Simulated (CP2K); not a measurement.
# C2H6Al2OS (SMILES C[S][Al]([AlH2])[CH]=O): GFN1-xTB

Aim: the energy difference between two shapes of C2H6Al2OS at GFN1-xTB, from 2 runs. Input form: an ASE script.

Program for the calculation: CP2K 2026.2.

2 further runs of the same task are left out: 1 that didn't finish, 1 set aside as unsound or not needed.

## 1. The system as given

C2H6Al2OS has 12 atoms, charge 0, and is taken as a singlet. SMILES: `C[S][Al]([AlH2])[CH]=O`. Geometry: a rough force-field guess. This is one conformer, not always the lowest.

Bond lengths: C1–S2 1.878 Å, S2–Al3 2.249 Å, Al3–Al4 2.509 Å, Al3–C5 1.983 Å, C5–O6 1.209 Å, C1–H7 1.097 Å, C1–H8 1.063 Å, C1–H9 1.081 Å, Al4–H10 1.555 Å, Al4–H11 1.666 Å, C5–H12 1.121 Å. Some angles: C1–S2–Al3 94.2°, S2–Al3–Al4 121.8°, S2–Al3–C5 120.5°, Al4–Al3–C5 117.6°, Al3–C5–O6 120.2°, S2–C1–H7 105.7°, S2–C1–H8 109.3°, S2–C1–H9 106.2°, Al3–Al4–H10 123.6°, Al3–Al4–H11 117.0°.

## 2. Energy and forces at GFN1-xTB

run.py

```python
import numpy as np
from ase import Atoms
from ase.calculators.cp2k import CP2K

atoms = Atoms(['C', 'S', 'Al', 'Al', 'C', 'O', 'H', 'H', 'H', 'H', 'H', 'H'],
              positions=[(-0.749500, -1.737400, -1.427900),
                         (-1.829600, -0.281800, -0.937900),
                         (-0.198800, 0.753500, 0.213200),
                         (0.252900, 0.229200, 2.624800),
                         (1.028200, 2.017400, -0.697300),
                         (0.867600, 2.286500, -1.864800),
                         (-1.384000, -2.381200, -2.050100),
                         (-0.394900, -2.221800, -0.551200),
                         (0.067300, -1.326500, -2.004900),
                         (1.360200, 0.926900, 3.464400),
                         (-0.786400, -0.834900, 3.375900),
                         (1.844000, 2.514900, -0.110200)])
atoms.set_cell([19.7, 20.9, 21.5])
atoms.center()
cp2k_input = """
&FORCE_EVAL
 METHOD QUICKSTEP
 &DFT
  CHARGE 0
  MULTIPLICITY 1
  &QS
   METHOD XTB
   EPS_DEFAULT 1.0E-10
   &XTB
    GFN_TYPE 1
    CHECK_ATOMIC_CHARGES F
   &END XTB
  &END QS
  &POISSON
   PERIODIC NONE
   POISSON_SOLVER ANALYTIC
  &END POISSON
  &SCF
   SCF_GUESS ATOMIC
   EPS_SCF 1.0E-06
   MAX_SCF 50
   &OT ON
    MINIMIZER CG
    PRECONDITIONER FULL_ALL
   &END OT
   &OUTER_SCF
    EPS_SCF 1.0E-06
    MAX_SCF 10
   &END OUTER_SCF
  &END SCF
  &PRINT
   &MOMENTS
    PERIODIC F
    REFERENCE COM
    MAX_MOMENT 1
   &END MOMENTS
   &MO_CUBES
    NLUMO 5
    NHOMO -1
    WRITE_CUBE F
   &END MO_CUBES
   &HIRSHFELD OFF
   &END HIRSHFELD
  &END PRINT
 &END DFT
 &SUBSYS
 &END SUBSYS
&END FORCE_EVAL
"""
calculator = CP2K(command="cp2k.psmp -s", label="calc", inp=cp2k_input, basis_set=None, basis_set_file=None, potential_file=None, pseudo_potential=None, xc=None, cutoff=None, max_scf=None, charge=None, uks=False,
            force_eval_method=None, print_level="LOW", poisson_solver=None, stress_tensor=False)
atoms.calc = calculator
print("E / eV:", round(atoms.get_potential_energy(), 6))
forces = atoms.get_forces()
print(np.array2string(forces, precision=5, suppress_small=True))
print("largest force / (eV/A): %.4f" % np.linalg.norm(forces, axis=1).max())
```

The run is started by

```console
$ OMP_NUM_THREADS=1 python run.py
```

What it wrote:

```text
E / eV: -499.896639
[[-1.10452  1.1228  -0.6413 ]
 [ 0.48428 -0.08952  0.11252]
 [-0.88669 -0.9562   0.52758]
 [-0.84589 -0.28913 -1.01963]
 [-0.08495 -0.17101  0.48888]
 [ 0.28318  0.55854 -1.0718 ]
 [ 0.34398  0.12428  0.31118]
 [ 0.33492 -0.65752  0.62248]
 [ 0.32898 -0.23795 -0.23857]
 [ 0.48851  0.12436  0.84049]
 [ 0.28107  0.11189  0.29124]
 [ 0.37712  0.35946 -0.22307]]
largest force / (eV/A): 1.7006
```

calc.out, cut to the lines that bear on the results:

```text
CP2K| version string:                                       CP2K version 2026.2
[...]
 GLOBAL| Method name                                                        CP2K
[...]
 GLOBAL| Run type                                                   ENERGY_FORCE
[...]
 *** WARNING in qs_kind_types.F:2330 :: Information provided in the input ***
 *** file regarding BASIS for KIND <C> will be ignored!                   ***
 *** WARNING in qs_kind_types.F:2330 :: Information provided in the input ***
 *** file regarding BASIS for KIND <S> will be ignored!                   ***
 *** WARNING in qs_kind_types.F:2330 :: Information provided in the input ***
 *** file regarding BASIS for KIND <Al> will be ignored!                  ***
 *** WARNING in qs_kind_types.F:2330 :: Information provided in the input ***
 *** file regarding BASIS for KIND <O> will be ignored!                   ***
[...]
 ENERGY| Total FORCE_EVAL ( QS ) energy [hartree]            -18.370864252831755
[...]
```

It took 1.4 s on 1 thread of Intel Xeon 6975P-C (Granite Rapids), shared host; peak memory 0.2 GiB.

## 3. The distorted shape

job.py

```python
import numpy as np
from ase import Atoms
from ase.calculators.cp2k import CP2K

atoms = Atoms(['C', 'S', 'Al', 'Al', 'C', 'O', 'H', 'H', 'H', 'H', 'H', 'H'],
              positions=[(-0.747771, -1.731575, -1.372704),
                         (-1.857622, -0.391111, -0.914972),
                         (-0.256308, 0.722480, 0.197185),
                         (0.274311, 0.290973, 2.611298),
                         (0.983762, 2.016743, -0.782116),
                         (0.844512, 2.239154, -1.901075),
                         (-1.335598, -2.323219, -2.042312),
                         (-0.407889, -2.183348, -0.574012),
                         (0.012701, -1.186429, -1.992401),
                         (1.333640, 1.029913, 3.432701),
                         (-0.813971, -0.846812, 3.465217),
                         (1.893677, 2.500420, -0.174419)])
atoms.set_cell([19.8, 20.8, 21.5])
atoms.center()
cp2k_input = """
&FORCE_EVAL
  METHOD QUICKSTEP
  &DFT
    CHARGE 0
    MULTIPLICITY 1
    &QS
      METHOD XTB
      EPS_DEFAULT 1.0E-10
      &XTB
        GFN_TYPE 1
        CHECK_ATOMIC_CHARGES F
      &END XTB
    &END QS
    &POISSON
      PERIODIC NONE
      POISSON_SOLVER ANALYTIC
    &END POISSON
    &SCF
      SCF_GUESS ATOMIC
      EPS_SCF 1.0E-06
      MAX_SCF 50
      &OT ON
        MINIMIZER CG
        PRECONDITIONER FULL_ALL
      &END OT
      &OUTER_SCF
        EPS_SCF 1.0E-06
        MAX_SCF 10
      &END OUTER_SCF
    &END SCF
    &PRINT
      &MOMENTS
        PERIODIC F
        REFERENCE COM
        MAX_MOMENT 1
      &END MOMENTS
      &MO_CUBES
        NLUMO 5
        NHOMO -1
        WRITE_CUBE F
      &END MO_CUBES
      &HIRSHFELD OFF
      &END HIRSHFELD
    &END PRINT
  &END DFT
  &SUBSYS
  &END SUBSYS
&END FORCE_EVAL
"""
calc = CP2K(command="cp2k.psmp -s", label="mol", inp=cp2k_input, basis_set=None, basis_set_file=None, potential_file=None, pseudo_potential=None, xc=None, cutoff=None, max_scf=None, charge=None, uks=False,
            force_eval_method=None, print_level="LOW", poisson_solver=None, stress_tensor=False)
atoms.calc = calc
print("E / eV:", round(atoms.get_potential_energy(), 6))
forces = atoms.get_forces()
print(np.array2string(forces, precision=5, suppress_small=True))
print("largest force / (eV/A): %.4f" % np.linalg.norm(forces, axis=1).max())
```

The run is started by

```console
$ OMP_NUM_THREADS=1 python job.py
```

What it wrote:

```text
E / eV: -499.268513
[[-0.73922  3.35594 -4.82604]
 [-0.79682  1.26552  0.8509 ]
 [-0.53475 -0.47565  0.32069]
 [-1.4053  -0.937   -0.80436]
 [ 0.89837 -1.06872  6.20432]
 [-0.22861  1.56396 -6.11418]
 [-0.0994  -0.72214 -0.19041]
 [ 1.97811 -2.58716  3.77723]
 [ 0.02634 -1.1199   0.52375]
 [ 0.72292  0.34084  1.04336]
 [ 0.64645  0.53849 -0.08456]
 [-0.46808 -0.15417 -0.70069]]
largest force / (eV/A): 6.3595
```

mol.out, cut to the lines that bear on the results:

```text
CP2K| version string:                                       CP2K version 2026.2
[...]
 GLOBAL| Method name                                                        CP2K
[...]
 GLOBAL| Run type                                                   ENERGY_FORCE
[...]
 *** WARNING in qs_kind_types.F:2330 :: Information provided in the input ***
 *** file regarding BASIS for KIND <C> will be ignored!                   ***
 *** WARNING in qs_kind_types.F:2330 :: Information provided in the input ***
 *** file regarding BASIS for KIND <S> will be ignored!                   ***
 *** WARNING in qs_kind_types.F:2330 :: Information provided in the input ***
 *** file regarding BASIS for KIND <Al> will be ignored!                  ***
 *** WARNING in qs_kind_types.F:2330 :: Information provided in the input ***
 *** file regarding BASIS for KIND <O> will be ignored!                   ***
[...]
 ENERGY| Total FORCE_EVAL ( QS ) energy [hartree]            -18.347781055107433
[...]
```

Run time: 1.4 s. Hardware: 1 thread of Intel Xeon 6975P-C (Granite Rapids), shared host; peak memory 0.2 GiB.

## 4. What came out

Level: GFN1-xTB.

| quantity | value |
| --- | --- |
| first shape: total energy | -18.37086 Eh |
| first shape: dipole moment (from atomic charges alone) | 2.87 D |
| first shape: HOMO energy | -9.98 eV |
| first shape: dispersion energy | -12.22 kJ/mol |
| distorted shape: total energy | -18.34778 Eh |
| distorted shape: dipole moment (from atomic charges alone) | 2.15 D |
| distorted shape: HOMO energy | -9.92 eV |
| distorted shape: dispersion energy | -12.31 kJ/mol |
| energy change with the atoms displaced | 0.628 eV |

In words: With the atoms displaced the energy rises by 0.63 eV (60.6 kJ/mol). The first shape isn't relaxed at this level, so the change isn't measured from a minimum. The dipole (first shape) comes from point charges on the atoms alone, without atomic dipoles, so it is partial. The dipole (distorted shape) comes from point charges on the atoms alone, without atomic dipoles, so it is partial.
